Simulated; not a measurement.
**TiH: one candidate structure**

Aim: relax TiH from this start, MnAs type (Pnma, No. 62), and see where it ends.

Computed with an electronic-structure code (DFT PBE, scalar-relativistic, plane waves, PAW, unless a step's input says otherwise).

**1. The system as given**

The structure is orthorhombic, space group Pnma (No. 62). Conventional cell: a = 4.795 Å, b = 3.077 Å, c = 5.335 Å, α = 90.00°, β = 90.00°, γ = 90.00°. Ti (site symmetry m) has 6 H at 2.11 to 2.19 Å and 2 Ti at 2.42 Å as nearest neighbours. Around H (site symmetry m) lie 6 Ti at 2.11 to 2.19 Å.

Coordinates:

```
Ti H
1.0
     4.79530    0.00000    0.00000
     0.00000    3.07691    0.00000
     0.00000    0.00000    5.33472
Ti H
4 4
Direct
  0.99530 0.25000 0.22290
  0.50470 0.75000 0.72290
  0.49530 0.25000 0.27710
  0.00470 0.75000 0.77710
  0.27450 0.25000 0.91840
  0.22550 0.75000 0.41840
  0.77450 0.25000 0.58160
  0.72550 0.75000 0.08160
```

**2. Probe: one point at the start**

input.yaml reads:

```yaml
crystal:
  lattice:
    - [4.7952981266, 0.0, 0.0]
    - [0.0, 3.0769103492, 0.0]
    - [0.0, 0.0, 5.3347188937]
  atoms:
    - { symbol: Ti, position: [0.9953, 0.25, 0.2229] }
    - { symbol: Ti, position: [0.5047, 0.75, 0.7229] }
    - { symbol: Ti, position: [0.4953, 0.25, 0.2771] }
    - { symbol: Ti, position: [0.0047, 0.75, 0.7771] }
    - { symbol: H, position: [0.2745, 0.25, 0.9184] }
    - { symbol: H, position: [0.2255, 0.75, 0.4184] }
    - { symbol: H, position: [0.7745, 0.25, 0.5816] }
    - { symbol: H, position: [0.7255, 0.75, 0.0816] }
basis:
  ecutwfc: 420
kpoints:
  mp_grid: { grid: [4, 6, 4] }
hamiltonian:
  xc: pbe
scf:
  occupations: { method: gaussian, width: 0.1 }
  lower_state_search: "off"
output:
  forces: true
  stress: true
  eigenvalues: true
```

The run is started by

```sh
$ dft run input.yaml --threads 1 --pin off --max-ram 2560MiB --backend cpu --events-out ev --progress --plain --runs-dir out
```

Standard output, shortened:

```text
[...]
SCF converged after 7 iterations
Free energy (F): -10062.107111 eV
[...]
E sigma→0 (E₀):  -10062.094331 eV
Entropy (-TS):   -0.025558 eV (-3.195 meV/atom)
Fermi energy:    12.751328 eV
[...]
--- Forces (eV/Å), atoms counted from 1 ---
  atom   1  Ti    -0.23243890     0.00000000     0.95142794
  atom   2  Ti     0.23243890     0.00000000     0.95142794
  atom   3  Ti    -0.23243890     0.00000000    -0.95142794
  atom   4  Ti     0.23243890     0.00000000    -0.95142794
  atom   5  H     -0.29717371     0.00000000    -0.02927978
  atom   6  H      0.29717371     0.00000000    -0.02927978
  atom   7  H     -0.29717371     0.00000000     0.02927978
  atom   8  H      0.29717371     0.00000000     0.02927978
[...]
--- Stress (GPa, compression-positive) ---
       16.510975       0.000000       0.000000
        0.000000     -11.530765       0.000000
        0.000000       0.000000     -11.041047
  P = ⅓ Tr σ = -2.0203 GPa (-20.203 kbar)
--- Band table (eV; the first three rows and the last of 36) ---
[...]
```

Wall time 4.5 s (1 thread of Arm Neoverse V2, shared host); peak memory 0.36 GiB.

From the probe: pressure -2.0 GPa, largest force 0.98 eV/Å, gap on this mesh none (metal). With stress or forces this large, a rough relaxation on a coarse mesh goes ahead of the careful one.

**3. A loose first relaxation**

input.yaml, as its differences from that of step 2:

```diff
@@ -27 +27,6 @@
   eigenvalues: true
+relax:
+  adjacent_minimum: "off"
+  f_tol: 0.04
+  max_steps: 70
+  cell: { stress_tol: 0.4 }
```

The run is started by

```sh
$ dft run input.yaml --threads 1 --pin off --max-ram 2560MiB --backend cpu --events-out ev --progress --plain --runs-dir out
```

Standard output:

```text
Warning: RAYON_NUM_THREADS=1 ignored (pool sized by the plan → 1); use --threads N
Engine: dft, aarch64-unknown-linux-gnu
Pseudopotentials: kind: paw
Pseudopotential: Ti, paw, valence charge 12, recommended cutoff 420 eV (normal), Ti.paw
Pseudopotential: H, paw, valence charge 1, recommended cutoff 420 eV (normal), H.paw
Functional definition: PBE
  parameter kappa = 0.804
  parameter beta = 0.06672455060314922
  exchange = pbe_x(kappa = kappa, mu = beta*pi^2/3)
  correlation = pbe_c(beta = beta)
Crystal: 8 atoms, lattice volume = 78.712 Å³
Basis set: ecut = 420 eV, 1515 PW (Γ), exchange–correlation on 72×48×72 points (8 copies of the dense FFT grid, shifted against one another)
Bands: 34, of which v1, the nominal top of the filled ones, is band 26 counted from 1 (25 counted from 0)
Symmetry: 8 space group operations
Space group: Pnma (ITA 62), of the structure as read, at distance tolerance 4.3e-5 Å
k-points: 36 of 96
Non-local potential: Ti, projectors of the file, l = 0: 3, l = 1: 2, l = 2: 3, l = 3: 1
Non-local potential: H, projectors of the file, l = 0: 2, l = 1: 1
PAW form: soft (Blöchl's): semilocal exchange-correlation on the pseudo side does not see the compensation charge
PAW one-centre angular grid: Ti, 590 points (default); XC on 64 Gauss nodes
PAW one-centre angular grid: H, 110 points (default); XC on 64 Gauss nodes
Initial density: superposition of atomic densities (neutral atoms: chi_scale 0, normalization atom), corrected by the library's trained network
Initial wavefunctions: pseudopotential atomic-orbital guess
Functional: x = pbe(κ = 0.804, μ = 0.2195149727645171), c = pbe(β = 0.06672455060314922)
SCF iter   1: F=—  HF=-10062.127935 eV  |F-HF|=—  |Δ(HF+E_count)|=         —  Δρ=1.01e-2  dr2=7.85e-2  ethr=1.77e-3  ⟨swp⟩=4.9  Hψ=5000  notcnv=0
preconditioner: auto → Kerker (q_TF=auto, 2.546 Å⁻¹)  [metal: Δε(μ)=0.055 eV  Ē_g=4.569 eV  σ=0.100 eV  W_gap=0.30  n_scr=20 (ndim 8)  ℏωp=18.7 eV  f_vac=0.000  D(μ)=4.84/eV (n_scr^D=46)]
SCF iter   2: F=—  HF=-10062.113091 eV  |F-HF|=—  |Δ(HF+E_count)|=   1.48e-2  Δρ=5.63e-3  dr2=2.53e-2  ethr=1.51e-4  ⟨swp⟩=1.1  Hψ=1518  notcnv=0  defer=1
SCF iter   3: F=—  HF=-10062.107112 eV  |F-HF|=—  |Δ(HF+E_count)|=   5.98e-3  Δρ=9.89e-4  dr2=7.65e-4  ethr=4.86e-5  ⟨swp⟩=2.0  Hψ=1351  notcnv=0  defer=1
SCF iter   4: F=—  HF=-10062.107014 eV  |F-HF|=—  |Δ(HF+E_count)|=   9.84e-5  Δρ=2.60e-4  dr2=3.59e-5  ethr=1.47e-6  ⟨swp⟩=2.1  Hψ=1487  notcnv=0  defer=1
SCF iter   5: F=—  HF=-10062.107111 eV  |F-HF|=—  |Δ(HF+E_count)|=   9.68e-5  Δρ=6.53e-5  dr2=2.90e-6  ethr=6.90e-8  ⟨swp⟩=2.9  Hψ=2099  notcnv=0  defer=3
SCF iter   6: F=—  HF=-10062.107111 eV  |F-HF|=—  |Δ(HF+E_count)|=   1.09e-7  Δρ=1.43e-5  dr2=1.62e-7  ethr=5.57e-9  ⟨swp⟩=2.1  Hψ=1447  notcnv=0  defer=3
SCF iter   7: F=-10062.107111 eV  HF=-10062.107111 eV  |F-HF|=1.36e-9  |Δ(HF+E_count)|=  8.66e-10  Δρ=2.54e-6  dr2=4.86e-9  ethr=1.92e-10  ⟨swp⟩=8.5  Hψ=4403  notcnv=0
SCF 1 converged in 7 iterations: F = -10062.107111 eV  dr2 = 4.86e-9
relax step   1: F+E_penalty+E_count = -10062.10711061 eV  Δ(F+E_penalty+E_count) = +0.000e0 eV  max|allowed force component| = 9.514e-1 eV/Å  Δτ_max = 0.0000 Å  P = -2.020 GPa  Ω = 78.712 Å³  (7 SCF iters, dr2 threshold 1.00e-7 eV, accepted)
Crystal: 8 atoms, lattice volume = 74.028 Å³
Basis set: ecut = 420 eV, 1429 PW (Γ), exchange–correlation on 72×48×72 points (8 copies of the dense FFT grid, shifted against one another)
Initial density: handed on by an earlier stage of this run
Initial wavefunctions: those handed on with the density
iter 1 solved again at ethr=6.16e-4 eV; its pass at ethr=3.10e-3 eV (dr2=3.20e-1 eV) is discarded
SCF iter   1: F=—  HF=-10063.206555 eV  |F-HF|=—  |Δ(HF+E_count)|=         —  Δρ=2.32e-2  dr2=3.23e-1  ethr=6.16e-4  ⟨swp⟩=1.0  Hψ=7020  notcnv=0
preconditioner: auto → Kerker (q_TF=auto, 2.572 Å⁻¹)  [metal: Δε(μ)=0.069 eV  Ē_g=4.880 eV  σ=0.100 eV  W_gap=0.36  n_scr=22 (ndim 8)  ℏωp=19.3 eV  f_vac=0.000  D(μ)=5.07/eV (n_scr^D=54)]
SCF iter   2: F=—  HF=-10063.155971 eV  |F-HF|=—  |Δ(HF+E_count)|=   5.06e-2  Δρ=1.29e-2  dr2=1.19e-1  ethr=6.16e-4  ⟨swp⟩=2.1  Hψ=1511  notcnv=0
SCF iter   3: F=—  HF=-10063.128199 eV  |F-HF|=—  |Δ(HF+E_count)|=   2.78e-2  Δρ=2.02e-3  dr2=4.98e-3  ethr=2.29e-4  ⟨swp⟩=2.0  Hψ=1858  notcnv=0
SCF iter   4: F=—  HF=-10063.126863 eV  |F-HF|=—  |Δ(HF+E_count)|=   1.34e-3  Δρ=6.73e-4  dr2=2.03e-4  ethr=9.58e-6  ⟨swp⟩=2.1  Hψ=1661  notcnv=0
SCF iter   5: F=—  HF=-10063.126922 eV  |F-HF|=—  |Δ(HF+E_count)|=   5.86e-5  Δρ=1.20e-4  dr2=5.50e-6  ethr=3.90e-7  ⟨swp⟩=2.1  Hψ=1627  notcnv=0
SCF iter   6: F=-10063.126924 eV  HF=-10063.126924 eV  |F-HF|=2.40e-8  |Δ(HF+E_count)|=   2.11e-6  Δρ=2.75e-5  dr2=3.35e-7  ethr=1.54e-9  ⟨swp⟩=7.0  Hψ=5666  notcnv=0
SCF 2 converged in 6 iterations: F = -10063.126924 eV  dr2 = 3.35e-7
relax step   2: F+E_penalty+E_count = -10063.12692391 eV  Δ(F+E_penalty+E_count) = -1.020e0 eV  max|allowed force component| = 3.728e-1 eV/Å  Δτ_max = 0.1076 Å  P = +2.366 GPa  Ω = 74.028 Å³  energy of the carried Pulay correction = +3.486e-3 eV  (6 SCF iters, dr2 threshold 8.00e-7 eV, accepted)
Crystal: 8 atoms, lattice volume = 73.695 Å³
Basis set: ecut = 420 eV, 1433 PW (Γ), exchange–correlation on 72×48×72 points (8 copies of the dense FFT grid, shifted against one another)
iter 1 solved again at ethr=3.48e-4 eV; its pass at ethr=3.10e-3 eV (dr2=1.81e-1 eV) is discarded
SCF iter   1: F=—  HF=-10063.434754 eV  |F-HF|=—  |Δ(HF+E_count)|=         —  Δρ=1.65e-2  dr2=1.84e-1  ethr=3.48e-4  ⟨swp⟩=1.1  Hψ=6708  notcnv=0
preconditioner: auto → Kerker (q_TF=auto, 2.574 Å⁻¹)  [metal: Δε(μ)=0.065 eV  Ē_g=4.759 eV  σ=0.100 eV  W_gap=0.35  n_scr=22 (ndim 8)  ℏωp=19.3 eV  f_vac=0.000  D(μ)=4.38/eV (n_scr^D=42)]
SCF iter   2: F=—  HF=-10063.408445 eV  |F-HF|=—  |Δ(HF+E_count)|=   2.63e-2  Δρ=9.77e-3  dr2=7.74e-2  ethr=3.48e-4  ⟨swp⟩=1.0  Hψ=1224  notcnv=0
SCF iter   3: F=—  HF=-10063.387876 eV  |F-HF|=—  |Δ(HF+E_count)|=   2.06e-2  Δρ=1.15e-3  dr2=7.15e-4  ethr=1.49e-4  ⟨swp⟩=2.0  Hψ=1617  notcnv=0
SCF iter   4: F=—  HF=-10063.387825 eV  |F-HF|=—  |Δ(HF+E_count)|=   5.09e-5  Δρ=3.38e-4  dr2=3.92e-5  ethr=1.37e-6  ⟨swp⟩=2.9  Hψ=2144  notcnv=0
SCF iter   5: F=—  HF=-10063.387836 eV  |F-HF|=—  |Δ(HF+E_count)|=   1.10e-5  Δρ=6.28e-5  dr2=2.15e-6  ethr=7.53e-8  ⟨swp⟩=2.3  Hψ=2065  notcnv=0
SCF iter   6: F=-10063.387836 eV  HF=-10063.387836 eV  |F-HF|=2.52e-8  |Δ(HF+E_count)|=   2.35e-7  Δρ=1.19e-5  dr2=8.99e-8  ethr=1.54e-9  ⟨swp⟩=6.5  Hψ=5482  notcnv=0
SCF 3 converged in 6 iterations: F = -10063.387836 eV  dr2 = 8.99e-8
relax step   3: F+E_penalty+E_count = -10063.38783591 eV  Δ(F+E_penalty+E_count) = -2.609e-1 eV  max|allowed force component| = 3.140e-1 eV/Å  Δτ_max = 0.0610 Å  P = +2.473 GPa  Ω = 73.695 Å³  energy of the carried Pulay correction = +3.743e-3 eV  (6 SCF iters, dr2 threshold 8.00e-7 eV, accepted)
[... from here on, the SCF cycles and remarks between the steps are left out ...]
relax step   4: F+E_penalty+E_count = -10063.43535464 eV  Δ(F+E_penalty+E_count) = -4.752e-2 eV  max|allowed force component| = 1.235e-1 eV/Å  Δτ_max = 0.0695 Å  P = -0.388 GPa  Ω = 75.331 Å³  energy of the carried Pulay correction = +2.496e-3 eV  (6 SCF iters, dr2 threshold 8.00e-7 eV, accepted)
relax step   5: F+E_penalty+E_count = -10063.46138869 eV  Δ(F+E_penalty+E_count) = -2.603e-2 eV  max|allowed force component| = 9.683e-2 eV/Å  Δτ_max = 0.1009 Å  P = -0.597 GPa  Ω = 75.702 Å³  energy of the carried Pulay correction = +2.216e-3 eV  (6 SCF iters, dr2 threshold 8.00e-7 eV, accepted)
relax step   6: F+E_penalty+E_count = -10063.64066365 eV  Δ(F+E_penalty+E_count) = -1.793e-1 eV  max|allowed force component| = 3.737e-1 eV/Å  Δτ_max = 0.1294 Å  P = -0.435 GPa  Ω = 75.539 Å³  energy of the carried Pulay correction = +2.338e-3 eV  (6 SCF iters, dr2 threshold 8.00e-7 eV, accepted)
relax step   7: F+E_penalty+E_count = -10064.26414217 eV  Δ(F+E_penalty+E_count) = -6.235e-1 eV  max|allowed force component| = 5.318e-1 eV/Å  Δτ_max = 0.1954 Å  P = -0.396 GPa  Ω = 75.308 Å³  energy of the carried Pulay correction = +2.513e-3 eV  (6 SCF iters, dr2 threshold 8.00e-7 eV, accepted)
relax step   8: F+E_penalty+E_count = -10064.67607765 eV  Δ(F+E_penalty+E_count) = -4.119e-1 eV  max|allowed force component| = 3.379e-1 eV/Å  Δτ_max = 0.1951 Å  P = -0.238 GPa  Ω = 74.956 Å³  energy of the carried Pulay correction = +2.779e-3 eV  (6 SCF iters, dr2 threshold 8.00e-7 eV, accepted)
relax step   9: F+E_penalty+E_count = -10064.38460798 eV  Δ(F+E_penalty+E_count) = +2.915e-1 eV  max|allowed force component| = 9.647e-1 eV/Å  Δτ_max = 0.1949 Å  P = +8.249 GPa  Ω = 71.867 Å³  energy of the carried Pulay correction = +5.169e-3 eV  (6 SCF iters, dr2 threshold 8.00e-7 eV, rejected (line search))
relax step  10: F+E_penalty+E_count = -10064.80632544 eV  Δ(F+E_penalty+E_count) = -1.302e-1 eV  max|allowed force component| = 8.243e-2 eV/Å  Δτ_max = 0.0974 Å  P = -0.105 GPa  Ω = 74.480 Å³  energy of the carried Pulay correction = +3.141e-3 eV  (8 SCF iters, accepted)
relax step  11: F+E_penalty+E_count = -10064.81793744 eV  Δ(F+E_penalty+E_count) = -1.161e-2 eV  max|allowed force component| = 2.399e-2 eV/Å  Δτ_max = 0.0486 Å  P = +0.092 GPa  Ω = 74.309 Å³  energy of the carried Pulay correction = +3.272e-3 eV  (6 SCF iters, dr2 threshold 4.25e-7 eV, accepted)
relax step  12: F+E_penalty+E_count = -10064.84059638 eV  Δ(F+E_penalty+E_count) = -2.266e-2 eV  max|allowed force component| = 2.383e-2 eV/Å  Δτ_max = 0.0000 Å  P = +0.646 GPa  Ω = 74.309 Å³  stress off target by 1.68e0 GPa  SCF on the basis re-selected at this cell (its energy is not comparable with the rows above)  (6 SCF iters)
relax step  13: F+E_penalty+E_count = -10064.84538904 eV  Δ(F+E_penalty+E_count) = -4.793e-3 eV  max|allowed force component| = 8.888e-3 eV/Å  Δτ_max = 0.0244 Å  P = -0.104 GPa  Ω = 74.657 Å³  energy of the carried Pulay correction = -2.823e-4 eV  (6 SCF iters, dr2 threshold 8.00e-7 eV, accepted)
iter 1 solved again at ethr=3.74e-8 eV; its pass at ethr=3.10e-3 eV (dr2=1.94e-5 eV) is discarded
SCF iter   1: F=—  HF=-10064.845850 eV  |F-HF|=—  |Δ(HF+E_count)|=         —  Δρ=6.63e-5  dr2=1.35e-7  ethr=3.74e-8  ⟨swp⟩=3.1  Hψ=7252  notcnv=0
preconditioner: auto → Kerker (q_TF=auto, 2.569 Å⁻¹)  [metal: Δε(μ)=0.038 eV  Ē_g=4.682 eV  σ=0.100 eV  W_gap=0.21  n_scr=16 (ndim 8)  ℏωp=19.2 eV  f_vac=0.000  D(μ)=6.57/eV (n_scr^D=74)]
SCF iter   2: F=—  HF=-10064.845706 eV  |F-HF|=—  |Δ(HF+E_count)|=   1.45e-4  Δρ=3.41e-5  dr2=3.58e-8  ethr=2.60e-10  ⟨swp⟩=2.1  Hψ=1976  notcnv=0
iter 3 did not close the SCF: its close was put off for the readings that it lacked (scf_convergence_deferred on its scf_iter line)
SCF iter   3: F=-10064.845708 eV  HF=-10064.845708 eV  |F-HF|=9.77e-10  |Δ(HF+E_count)|=   1.87e-6  Δρ=1.43e-6  dr2=3.80e-10  ethr=6.89e-11  ⟨swp⟩=2.0  Hψ=1476  notcnv=0
iter 4 did not close the SCF: its close was put off for the readings that it lacked (scf_convergence_deferred on its scf_iter line)
SCF iter   4: F=-10064.845708 eV  HF=-10064.845708 eV  |F-HF|=2.66e-10  |Δ(HF+E_count)|=  8.13e-10  Δρ=5.25e-7  dr2=5.71e-11  ethr=1.00e-12  ⟨swp⟩=2.1  Hψ=1631  notcnv=0
iter 5 did not close the SCF: its close was put off for the readings that it lacked (scf_convergence_deferred on its scf_iter line)
SCF iter   5: F=-10064.845708 eV  HF=-10064.845708 eV  |F-HF|=3.64e-12  |Δ(HF+E_count)|=  2.80e-10  Δρ=8.26e-8  dr2=4.71e-12  ethr=1.00e-12  ⟨swp⟩=1.0  Hψ=1224  notcnv=0
iter 6 did not close the SCF: its close was put off for the readings that it lacked (scf_convergence_deferred on its scf_iter line)
SCF iter   6: F=-10064.845708 eV  HF=-10064.845708 eV  |F-HF|=5.46e-12  |Δ(HF+E_count)|=  3.64e-12  Δρ=2.35e-8  dr2=1.33e-13  ethr=1.00e-12  ⟨swp⟩=1.0  Hψ=1224  notcnv=0
SCF iter   7: F=-10064.845708 eV  HF=-10064.845708 eV  |F-HF|=0.00e0  |Δ(HF+E_count)|=  1.82e-12  Δρ=4.98e-9  dr2=8.61e-15  ethr=1.00e-12  ⟨swp⟩=1.0  Hψ=2602  notcnv=0
SCF 14 converged in 7 iterations: F = -10064.845708 eV  dr2 = 8.61e-15
relax step  14: F+E_penalty+E_count = -10064.84570762 eV  Δ(F+E_penalty+E_count) = -3.186e-4 eV  max|allowed force component| = 8.898e-3 eV/Å  Δτ_max = 0.0000 Å  P = -0.103 GPa  Ω = 74.657 Å³  stress off target by 1.83e-1 GPa  SCF on the basis re-selected at this cell (its energy is not comparable with the rows above)  (7 SCF iters)
basis re-selected at this cell: Δ(F+E_penalty+E_count) = -3.186e-4 eV, ΔP = +0.001 GPa vs the last step (what re-selecting the basis moved, of the pressure what is left beyond the Pulay correction that the steps carried, after the strain that the cell walked since its last selection, with what the two solves' SCF thresholds leave and, on support functions, any second-order correction that the steps lacked; it is no measure of the basis error at this ecutwfc). This SCF's stress stands 1.83e-1 GPa from its target on what of the cell is left free (relax.cell.stress_tol is 4.00e-1 GPa) and its largest allowed force component is 8.90e-3 eV/Å (relax.f_tol is 4.00e-2 eV/Å): within both
SCF converged after 7 iterations
Free energy (F): -10064.845708 eV
Harris-Foulkes:  -10064.845708 eV  (|F-HF|=0.00e0)
Internal energy: -10064.812850 eV  (E = F + TS)
E sigma→0 (E₀):  -10064.829279 eV
Entropy (-TS):   -0.032858 eV (-4.107 meV/atom)
Fermi energy:    13.223292 eV
--- Per-component energies (eV) ---
  E_band       = -616.965111
  E_kinetic    = 1153.472944
  E_local      = -3278.057492  (includes V_loc(G=0)·N_el)
  E_nonlocal   = 39.405225
  E_hartree    = 1348.549602
  E_xc         = -430.087609
  E_vxc        = -540.207759  (∫ρ·V_xc dr)
  E_paw        = -4194.187504  (= ΣΔE_a)
  E_vpaw       = -688.673059  (= ΣTr[D̂ρ^β])
  E_aug_tail   = -0.004176  (compensation charges beyond the density's cutoff)
  E_ewald      = -4703.903839
  E_smearing   = -0.032858  (= −TS)
  E_closure    = 0.000000  (closes the sum)
  Σ components = -10064.845708   (vs F -10064.845708, Δ=0.00e0)
--- Forces (eV/Å), atoms counted from 1 ---
  atom   1  Ti    -0.00201659     0.00000000     0.00889793
  atom   2  Ti     0.00201659     0.00000000     0.00889793
  atom   3  Ti    -0.00201659    -0.00000000    -0.00889793
  atom   4  Ti     0.00201659     0.00000000    -0.00889793
  atom   5  H     -0.00378391    -0.00000000    -0.00352204
  atom   6  H      0.00378391     0.00000000    -0.00352204
  atom   7  H     -0.00378391     0.00000000     0.00352204
  atom   8  H      0.00378391     0.00000000     0.00352204
  max |Σ_I F_I| component: 1.12e-19 eV/Å
--- Stress (GPa, compression-positive) ---
       -0.170953       0.000000       0.000000
        0.000000       0.045673       0.000000
        0.000000       0.000000      -0.182947
  P = ⅓ Tr σ = -0.1027 GPa (-1.027 kbar)
--- Band table (eV; the first three rows and the last of 36) ---
  k-point 0: bands = ["-43.4224", "-43.3442", "-43.3132", "-43.3118", "-19.9897", "-19.9574", "-19.8556", "-19.6112", "-19.5991", "-19.4394", "-19.4375", "-19.4284", "-19.3418", "-19.3401", "-19.3390", "-19.3373", "3.8436", "6.4123", "7.3900", "7.7063", "11.6310", "11.8198", "11.9220", "11.9875", "12.1197", "13.0021", "13.0302", "14.1077", "14.4309", "14.5986", "14.6836", "14.8545", "15.8158", "15.8603"]
  k-point 1: bands = ["-43.4111", "-43.3559", "-43.3128", "-43.3119", "-20.0048", "-19.9909", "-19.8097", "-19.5763", "-19.5671", "-19.5064", "-19.4238", "-19.4156", "-19.3566", "-19.3536", "-19.3381", "-19.3374", "4.2203", "6.0301", "7.7648", "7.9171", "10.8141", "10.9420", "11.8413", "12.6511", "12.7136", "12.7814", "12.7816", "13.6594", "14.4210", "14.4952", "14.8353", "14.9192", "16.0511", "16.0949"]
  k-point 2: bands = ["-43.3837", "-43.3837", "-43.3122", "-43.3122", "-20.0221", "-20.0221", "-19.6649", "-19.6649", "-19.5418", "-19.5418", "-19.3903", "-19.3903", "-19.3852", "-19.3852", "-19.3377", "-19.3377", "5.1380", "5.1380", "8.1908", "8.1908", "10.2527", "10.2527", "12.2816", "12.2816", "12.7407", "12.7407", "13.0421", "13.0421", "14.3422", "14.3422", "15.4870", "15.4870", "15.5092", "15.5092"]
  k-point 35: bands = ["-43.2793", "-43.2793", "-43.2793", "-43.2793", "-19.9420", "-19.9420", "-19.9420", "-19.9420", "-19.6085", "-19.6085", "-19.6085", "-19.6085", "-19.5279", "-19.5279", "-19.5279", "-19.5279", "7.4507", "7.4507", "7.4507", "7.4507", "11.4375", "11.4375", "11.4375", "11.4375", "13.6454", "13.6454", "13.6454", "13.6454", "14.1825", "14.1825", "14.1825", "14.1825", "16.3275", "16.3275"]
--- Relaxed structure (12 steps of the walk, 11 accepted, 2 SCFs on fresh bases) ---
  F+E_penalty+E_count = -10064.84570762 eV   max|allowed force component| = 8.898e-3 eV/Å   (the final SCF, on the basis selected at the relaxed cell)
  cell:  # Å, volume = 74.6571 Å³
    - [5.572860824921302, 0.0, 0.0]
    - [0.0, 2.787639824240347, 0.0]
    - [0.0, 0.0, 4.805693439691097]
  atoms:
    - { symbol: Ti, position: [0.8754970196841146, 0.25, 0.2554345042242674] }
    - { symbol: Ti, position: [0.6245029803158856, 0.75, 0.7554345042242674] }
    - { symbol: Ti, position: [0.3754970196841146, 0.25, 0.24456549577573264] }
    - { symbol: Ti, position: [0.12450298031588553, 0.75, 0.7445654957757327] }
    - { symbol: H, position: [0.37390057775735625, 0.25, 0.8299319428582518] }
    - { symbol: H, position: [0.12609942224264384, 0.75, 0.32993194285825195] }
    - { symbol: H, position: [0.8739005777573561, 0.25, 0.6700680571417481] }
    - { symbol: H, position: [0.6260994222426439, 0.75, 0.170068057141748] }
```

It took 81 s on 1 thread of Arm Neoverse V2, shared host; peak memory 0.38 GiB.

Relaxation path:

```
step  E - E(step 1) (eV/cell)  largest force component (eV/Å)  pressure (GPa)  volume (Å³)
   1                   0.0000                          0.9514           -2.02        78.71
   2                  -1.0198                          0.3728            2.37        74.03
   3                  -1.2807                          0.3140            2.47        73.70
   4                  -1.3282                          0.1235           -0.39        75.33
   5                  -1.3543                          0.0968           -0.60        75.70
   6                  -1.5336                          0.3737           -0.43        75.54
   7                  -2.1570                          0.5318           -0.40        75.31
   8                  -2.5690                          0.3379           -0.24        74.96
   9                  -2.2775                          0.9647            8.25        71.87
  10                  -2.6992                          0.0824           -0.11        74.48
  11                  -2.7108                          0.0240            0.09        74.31
  12                  -2.7335                          0.0238            0.65        74.31
  13                  -2.7383                          0.0089           -0.10        74.66
  14                  -2.7386                          0.0089           -0.10        74.66
```

Step 1 is the start. Steps 12, 14 each repeat the geometry before them on a plane-wave basis chosen anew, so the energy can jump there without any move. Step 9 was tried and not accepted.

|  | before | after | change |
| --- | --- | --- | --- |
| a (Å) | 4.795 | 5.573 | +16.2 % |
| b (Å) | 3.077 | 2.788 | -9.4 % |
| c (Å) | 5.335 | 4.806 | -9.9 % |
| volume (Å³/atom) | 9.84 | 9.33 | -5.2 % |
| shortest distance (Å) | 2.105 | 1.993 | -5.3 % |
| space group (0.01 Å) | Pnma | Pnma | same |

Forces and stress were held to the start's 8 operations: a distortion of lower symmetry was not tested.

[end of part 1 of 2]
